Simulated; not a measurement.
# B2ClH3S: molecular dynamics, part 2 of 2

The plan is to follow the molecule's vibrations and see whether its bonds hold. The start is relaxed first. Runs: 250 steps of 0.5 fs under a Langevin thermostat at 1000 K; 250 steps of 0.5 fs under a Nosé-Hoover thermostat at 200 K. SMILES of the start: BSBCl.

RKS B3LYP-D4/6-31G.

### 7 Positions and forces

Positions (Å) and forces (eV/Å):

```xyz
7
time_fs=15.5 T=482 dE=0.6086
B     0.149   -0.452   -1.506    2.422    0.504    0.969
S    -1.014    0.567   -0.326    0.475   -0.802   -0.636
B    -0.379    0.608    1.406    1.737   -1.296   -1.900
Cl    1.185   -0.170    1.868    0.068   -0.094    0.036
H     1.454   -0.769   -1.261   -2.837    0.554   -0.034
H    -0.217   -0.600   -2.625   -0.421   -0.048    0.133
H    -0.886    1.118    2.247   -1.445    1.182    1.431
7
time_fs=31.0 T=695 dE=0.4386
B     0.061   -0.304   -1.515    0.244   -0.218    0.411
S    -0.999    0.722   -0.308   -0.303   -0.150   -1.157
B    -0.356    0.703    1.412   -1.171    0.605    0.259
Cl    1.151   -0.150    1.867   -0.006    0.127    0.426
H     1.066   -0.719   -0.903   -0.837    0.121   -1.271
H    -0.336   -0.497   -2.717    0.630    0.392    1.892
H    -1.153    1.317    2.171    1.443   -0.876   -0.561
7
time_fs=47.0 T=855 dE=0.3391
B     0.157   -0.080   -1.381   -0.698   -0.421   -0.977
S    -1.001    0.851   -0.327    0.053    0.174    0.610
B    -0.342    0.801    1.402    0.149    0.344   -0.858
Cl    1.087   -0.092    1.861    1.054   -0.971    0.297
H     0.969   -0.894   -1.205    0.573   -0.069    0.979
H    -0.127    0.029   -2.511   -0.131    0.339   -0.562
H    -0.668    1.534    2.220   -1.002    0.605    0.511
7
time_fs=62.5 T=763 dE=0.5613
B     0.193    0.010   -1.446    0.750    0.630    3.064
S    -1.063    0.892   -0.266    0.382   -0.682   -1.803
B    -0.318    0.995    1.386    0.594   -0.814   -0.710
Cl    1.114   -0.028    1.894   -0.612    0.635    0.267
H     1.142   -0.499   -0.900   -0.627   -0.221   -0.183
H     0.319    0.311   -2.523   -0.676    0.206   -1.879
H    -0.888    1.838    1.938    0.190    0.246    1.244
7
time_fs=78.0 T=668 dE=0.4856
B     0.095    0.169   -1.458   -0.628   -1.277   -1.393
S    -1.050    0.877   -0.264   -0.592    1.392    0.482
B    -0.175    1.142    1.332    0.132   -0.416    2.114
Cl    1.187    0.095    1.937    0.347   -0.150   -0.506
H     0.963   -0.522   -1.102    0.825    0.166    0.151
H    -0.294    0.132   -2.621    0.347    0.325    0.849
H    -0.476    1.807    2.334   -0.432   -0.040   -1.696
7
time_fs=94.0 T=537 dE=0.3252
B    -0.001    0.135   -1.496    0.063    0.222   -0.904
S    -1.089    0.946   -0.221    0.995   -0.539    0.217
B    -0.045    1.212    1.367   -1.019    0.332   -1.566
Cl    1.226    0.193    2.038    0.133   -0.154    0.023
H     1.168   -0.128   -1.307   -0.650    0.027    0.182
H    -0.467    0.059   -2.641    0.241   -0.045    1.137
H    -0.384    2.256    1.767    0.238    0.158    0.911
7
time_fs=109.5 T=522 dE=0.3542
B    -0.086    0.126   -1.494    0.281   -0.064    1.500
S    -1.069    0.979   -0.200   -0.200    0.572    0.650
B    -0.079    1.339    1.350    1.239   -1.955   -0.607
Cl    1.234    0.242    2.128   -0.788    0.313   -0.824
H     1.014   -0.112   -1.158    0.391   -0.158   -0.484
H    -0.685   -0.157   -2.439   -0.189   -0.113   -0.789
H    -0.163    2.270    1.982   -0.736    1.405    0.554
7
time_fs=125.0 T=399 dE=0.4398
B    -0.114    0.047   -1.470   -0.495   -0.566    0.381
S    -1.069    0.992   -0.227    1.029    0.508    1.032
B    -0.078    1.371    1.443   -2.229    0.407   -0.789
Cl    1.191    0.326    2.122    0.112    0.234   -0.083
H     0.954   -0.402   -1.380    0.859    0.210    0.455
H    -0.723   -0.316   -2.397   -0.480    0.229   -0.529
H    -0.699    2.268    2.059    1.204   -1.021   -0.466
```

Reading of run 1. Against a set 1000 K the second half averages 641 K, going from 763 to 399 K over that half; 58 meV/atom has gone into potential energy, and a thermostat that acts over some 50 fs has not made it up in 125 fs. The bonds all hold.

### 8 Run 2

250 steps of 0.5 fs under a Nosé-Hoover thermostat at 200 K, from the relaxed start. H is given a mass of 3.016 u.

Contents of input.yaml:

```yaml
crystal:
  periodic: [false, false, false]
  atoms:
    - { symbol: B, position_ang: [0.169707, -0.506794, -1.42135] }
    - { symbol: S, position_ang: [-1.016785, 0.461217, -0.393508] }
    - { symbol: B, position_ang: [-0.35894, 0.585074, 1.323036] }
    - { symbol: Cl, position_ang: [1.191782, -0.127904, 1.889076] }
    - { symbol: H, position_ang: [1.169222, -0.934845, -0.95266] }
    - { symbol: H, position_ang: [-0.146778, -0.65687, -2.553808] }
    - { symbol: H, position_ang: [-1.008198, 1.180122, 2.109224] }
basis:
  gaussian: { orbitals: "6-31G" }
hamiltonian:
  xc: b3lyp
  dispersion: d4
md:
  timestep: 0.5
  n_steps: 250
  ensemble: nvt_nose_hoover
  temperature: 200.0
  initial_velocities: maxwell_boltzmann
  seed: 242889
  nose_hoover: { tau: 100.0, chain_length: 1 }
  masses: [{ species: H, mass: 3.016 }]
scf:
  lower_state_search: "off"
```

Started as:

```console
$ dft run input.yaml --threads 1 --pin off --max-ram 2048MiB --backend cpu --events-out ev --progress --plain --runs-dir out
```

The program printed (excerpt; [...] marks lines left out):

```text
Warning: RAYON_NUM_THREADS=1 ignored (pool sized by the plan → 1); use --threads N
[...]
Functional definition: B3LYP
[...]
665 factors; integrals over basis functions are off by at most 2.2e-4 eV
[...]
mean field -24759.72628894 eV, -909.9031583731 hartree, gradient 2.1e-6 eV, S^2 0.000000; 0 other end points of the search recorded, 0 dependent functions left out
[...]
reference -24759.72651967 eV, -909.9031668526 hartree; 23, 23 occupied and 27, 27 virtual orbitals, 665 factors
md step     0: t =     0.00 fs  T =   200.0 K  F+E_penalty+E_count = -24759.99379164 eV  E_kin = 0.129260 eV  conserved = -24759.86453164 eV  (12 SCF iters)
[...]
md step    18: t =     9.00 fs  T =   133.8 K  F+E_penalty+E_count = -24759.95088143 eV  E_kin = 0.086500 eV  conserved = -24759.86446884 eV  (13 SCF iters)
[...]
md step    36: t =    18.00 fs  T =   142.6 K  F+E_penalty+E_count = -24759.95608703 eV  E_kin = 0.092161 eV  conserved = -24759.86451151 eV  (13 SCF iters)
[...]
md step    54: t =    27.00 fs  T =    82.3 K  F+E_penalty+E_count = -24759.91628691 eV  E_kin = 0.053207 eV  conserved = -24759.86445660 eV  (12 SCF iters)
[...]
md step    71: t =    35.50 fs  T =    94.5 K  F+E_penalty+E_count = -24759.92310061 eV  E_kin = 0.061053 eV  conserved = -24759.86449135 eV  (13 SCF iters)
md step    72: t =    36.00 fs  T =    94.6 K  F+E_penalty+E_count = -24759.92308075 eV  E_kin = 0.061112 eV  conserved = -24759.86449543 eV  (13 SCF iters)
```

### 9 The log goes on: dynamics from the start

Output, continued (excerpt; [...] marks lines left out):

```text
md step    73: t =    36.50 fs  T =    94.1 K  F+E_penalty+E_count = -24759.92268332 eV  E_kin = 0.060797 eV  conserved = -24759.86449793 eV  (13 SCF iters)
[...]
md step    97: t =    48.50 fs  T =    70.2 K  F+E_penalty+E_count = -24759.90535660 eV  E_kin = 0.045400 eV  conserved = -24759.86445435 eV  (13 SCF iters)
[...]
md step   121: t =    60.50 fs  T =    70.1 K  F+E_penalty+E_count = -24759.90158014 eV  E_kin = 0.045280 eV  conserved = -24759.86444521 eV  (12 SCF iters)
[...]
md step   145: t =    72.50 fs  T =   100.4 K  F+E_penalty+E_count = -24759.91765297 eV  E_kin = 0.064891 eV  conserved = -24759.86451885 eV  (13 SCF iters)
[...]
md step   168: t =    84.00 fs  T =    76.7 K  F+E_penalty+E_count = -24759.89819593 eV  E_kin = 0.049592 eV  conserved = -24759.86447573 eV  (13 SCF iters)
md step   169: t =    84.50 fs  T =    79.5 K  F+E_penalty+E_count = -24759.89974336 eV  E_kin = 0.051363 eV  conserved = -24759.86447169 eV  (13 SCF iters)
```

### 10 The log goes on: dynamics from the start

Output, continued (excerpt; [...] marks lines left out):

```text
md step   170: t =    85.00 fs  T =    82.1 K  F+E_penalty+E_count = -24759.90117660 eV  E_kin = 0.053030 eV  conserved = -24759.86446648 eV  (13 SCF iters)
[...]
md step   190: t =    95.00 fs  T =   104.9 K  F+E_penalty+E_count = -24759.90943245 eV  E_kin = 0.067776 eV  conserved = -24759.86445009 eV  (13 SCF iters)
[...]
md step   210: t =   105.00 fs  T =   163.2 K  F+E_penalty+E_count = -24759.93930581 eV  E_kin = 0.105507 eV  conserved = -24759.86446349 eV  (13 SCF iters)
[...]
md step   230: t =   115.00 fs  T =   146.2 K  F+E_penalty+E_count = -24759.91635757 eV  E_kin = 0.094493 eV  conserved = -24759.86441253 eV  (12 SCF iters)
[...]
md step   249: t =   124.50 fs  T =   176.1 K  F+E_penalty+E_count = -24759.92511656 eV  E_kin = 0.113832 eV  conserved = -24759.86446165 eV  (13 SCF iters)
[...]
md step   250: t =   125.00 fs  T =   176.9 K  F+E_penalty+E_count = -24759.92499479 eV  E_kin = 0.114344 eV  conserved = -24759.86446709 eV  (13 SCF iters)
Total energy: -24759.92522668 eV, -909.9104692004 hartree
Atom 0 at     0.122135    -0.556341    -1.357267 Å, force     0.529971    -0.369498     0.394644 eV/Å
Atom 1 at    -0.994091     0.558883    -0.431417 Å, force     0.015703    -0.056075     0.230928 eV/Å
Atom 2 at    -0.408880     0.430079     1.316307 Å, force     0.194370     0.096548     0.061288 eV/Å
Atom 3 at     1.223076    -0.096370     1.878581 Å, force    -0.093954    -0.028834    -0.189714 eV/Å
Atom 4 at     0.994124    -1.115240    -0.746079 Å, force    -0.271207     0.162463    -0.370848 eV/Å
Atom 5 at    -0.099104    -0.724849    -2.495453 Å, force    -0.049553     0.024483    -0.347647 eV/Å
Atom 6 at    -1.140342     0.752777     2.165044 Å, force    -0.325330     0.170914     0.221350 eV/Å
Dipole moment:    -0.062296    -0.036355    -0.074540 e Å
Checks for a lower state left out: stability, starts, cluster_reference, orbital_swaps, neighbouring_geometries, increment
```

Wall time 5.5 min (1 thread of Intel Xeon Platinum 8488C (Sapphire Rapids), shared host); peak memory 0.12 GiB.

### 11 The trajectory

One step in 13; energies are changes from step 0:

```csv
time (fs),T (K),potential energy change (meV/atom),conserved energy change (meV/atom)
0.0,200,0.0,0.00
6.5,142,5.4,0.01
13.0,129,6.6,0.01
19.5,138,5.9,0.00
26.0,84,10.9,0.01
32.5,88,10.6,0.01
39.0,83,11.3,0.01
45.5,59,13.6,0.01
52.0,99,10.1,0.01
58.5,87,11.6,0.01
65.0,61,14.2,0.01
71.5,96,11.2,0.00
78.0,55,15.4,0.02
84.5,79,13.4,0.01
91.0,121,10.1,0.00
97.5,93,13.4,0.02
104.0,156,8.3,0.01
110.5,184,6.8,0.01
117.0,141,11.8,0.02
123.5,174,9.9,0.01
125.0,177,9.8,0.01
```

time (fs), T (K) and a bar:
```
      0.0        200 ##############################
      5.5        149 ###################
     11.0        131 ###############
     16.5        139 #################
     21.5        119 #############
     27.0         82 #####
     32.5         88 ######
     38.0         89 ######
     43.5         59 
     49.0         74 ###
     54.5        112 ###########
     60.0         73 ###
     65.0         61 
     70.5         88 ######
     76.0         77 ####
     81.5         60 
     87.0         93 #######
     92.5        122 ##############
     98.0         94 ########
    103.5        152 ####################
    108.5        183 ##########################
    114.0        155 ####################
    119.5        155 ####################
    125.0        177 #########################
```

### 12 Frames from the trajectory

Extended XYZ, with forces in eV/Å:

```xyz
7
time_fs=15.5 T=135 dE=0.0423
B     0.113   -0.519   -1.473    0.408    0.103    0.593
S    -1.016    0.465   -0.414   -0.127    0.053    0.030
B    -0.349    0.537    1.292    0.148    0.110    0.500
Cl    1.213   -0.109    1.941   -0.144   -0.067   -0.380
H     1.058   -1.032   -0.975    0.007   -0.090   -0.110
H    -0.151   -0.536   -2.605   -0.147   -0.141   -0.567
H    -0.993    1.115    2.094   -0.146    0.031   -0.066
7
time_fs=31.0 T=86 dE=0.0758
B     0.098   -0.518   -1.523    0.201   -0.282    0.546
S    -1.018    0.471   -0.428    0.601   -0.099    0.524
B    -0.331    0.513    1.331   -0.554    0.149   -0.596
Cl    1.229   -0.095    1.972   -0.087   -0.067   -0.298
H     0.978   -1.185   -1.051   -0.195    0.300   -0.157
H    -0.164   -0.494   -2.671   -0.046    0.006   -0.217
H    -1.064    1.072    2.066    0.080   -0.008    0.198
7
time_fs=47.0 T=63 dE=0.0930
B     0.073   -0.535   -1.547    0.337   -0.325   -0.005
S    -0.985    0.472   -0.415   -0.068    0.075   -0.280
B    -0.390    0.515    1.309    0.808   -0.313    0.696
Cl    1.232   -0.082    1.979   -0.736    0.177   -0.593
H     0.927   -1.271   -1.140   -0.197    0.298    0.019
H    -0.181   -0.454   -2.712   -0.067    0.047    0.262
H    -1.087    1.012    2.120   -0.078    0.041   -0.099
7
time_fs=62.5 T=63 dE=0.0976
B     0.061   -0.565   -1.548   -0.151    0.422   -0.109
S    -0.947    0.475   -0.408    0.000    0.042    0.366
B    -0.355    0.476    1.367   -1.047    0.337   -0.736
Cl    1.201   -0.063    1.955    0.841   -0.391    0.204
H     0.908   -1.284   -1.152    0.122   -0.114    0.019
H    -0.252   -0.398   -2.692    0.149   -0.259    0.232
H    -1.124    0.963    2.124    0.086   -0.037    0.024
7
time_fs=78.0 T=55 dE=0.1076
B     0.068   -0.560   -1.521   -0.381    0.236   -0.364
S    -0.916    0.485   -0.388   -0.813    0.319   -0.724
B    -0.428    0.469    1.338    0.646   -0.011    0.957
Cl    1.202   -0.061    1.933   -0.152   -0.062   -0.062
H     0.892   -1.290   -1.167    0.587   -0.410    0.359
H    -0.279   -0.472   -2.653    0.066    0.016    0.041
H    -1.167    0.915    2.154    0.047   -0.087   -0.208
7
time_fs=94.0 T=114 dE=0.0780
B     0.097   -0.583   -1.495   -0.480    0.306    0.026
S    -0.934    0.517   -0.400    0.070   -0.198    0.098
B    -0.413    0.457    1.393   -0.484    0.142   -0.736
Cl    1.203   -0.066    1.910    0.263   -0.146    0.257
H     0.949   -1.286   -1.087    0.156   -0.025    0.154
H    -0.264   -0.556   -2.634    0.165   -0.004    0.170
H    -1.234    0.847    2.160    0.312   -0.075    0.031
7
time_fs=109.5 T=185 dE=0.0456
B     0.092   -0.585   -1.428    0.510   -0.072   -0.039
S    -0.959    0.541   -0.416   -0.170   -0.098    0.029
B    -0.426    0.452    1.346    0.339   -0.172    0.145
Cl    1.214   -0.079    1.898   -0.132   -0.005   -0.143
H     1.000   -1.203   -0.936   -0.403    0.193   -0.119
H    -0.175   -0.637   -2.591   -0.019    0.007    0.234
H    -1.170    0.761    2.206   -0.126    0.146   -0.107
7
time_fs=125.0 T=177 dE=0.0688
B     0.122   -0.556   -1.357    0.530   -0.369    0.395
S    -0.994    0.559   -0.431    0.016   -0.056    0.231
B    -0.409    0.430    1.316    0.194    0.097    0.061
Cl    1.223   -0.096    1.879   -0.094   -0.029   -0.190
H     0.994   -1.115   -0.746   -0.271    0.163   -0.371
H    -0.099   -0.725   -2.495   -0.050    0.025   -0.348
H    -1.140    0.753    2.165   -0.325    0.171    0.221
```

Reading of run 2. Against a set 200 K the second half averages 115 K, going from 63 to 177 K over that half; 11 meV/atom has gone into potential energy, and a thermostat that acts over some 100 fs has not made it up in 125 fs. The conserved energy strays from its start by at most 0.02 meV/atom, 0.2 % of the mean kinetic energy, so a step of 0.5 fs is short enough over this time. The bonding pattern survives the run.

### 13 Outcome

This closing draws on all 2 parts.

| quantity | value |
| --- | --- |
| relaxation of the start | 5 moves, 0.213 eV lower |
| run 1: length | 250 steps of 0.5 fs |
| run 1: temperature, first and last step | 857 and 399 K |
| run 1: temperature, second half | mean 641 K, from 289 to 1412 K |
| run 1: potential energy, second half | +58 meV/atom from this run's first step |
| run 1: bonds formed or broken | 0 |
| run 2: length | 250 steps of 0.5 fs |
| run 2: temperature, first and last step | 200 and 177 K |
| run 2: temperature, second half | mean 115 K, from 50 to 185 K |
| run 2: potential energy, second half | +11 meV/atom from this run's first step |
| run 2: largest change of the conserved energy | 0.02 meV/atom |
| run 2: bonds formed or broken | 0 |

In words: Mean temperatures of the second halves: 641 K, 115 K. No bond formed or broke in any run. A run of 125 fs with 7 atoms shows the motion but fixes no equilibrium value. The basis is very small, so the numbers are rough.
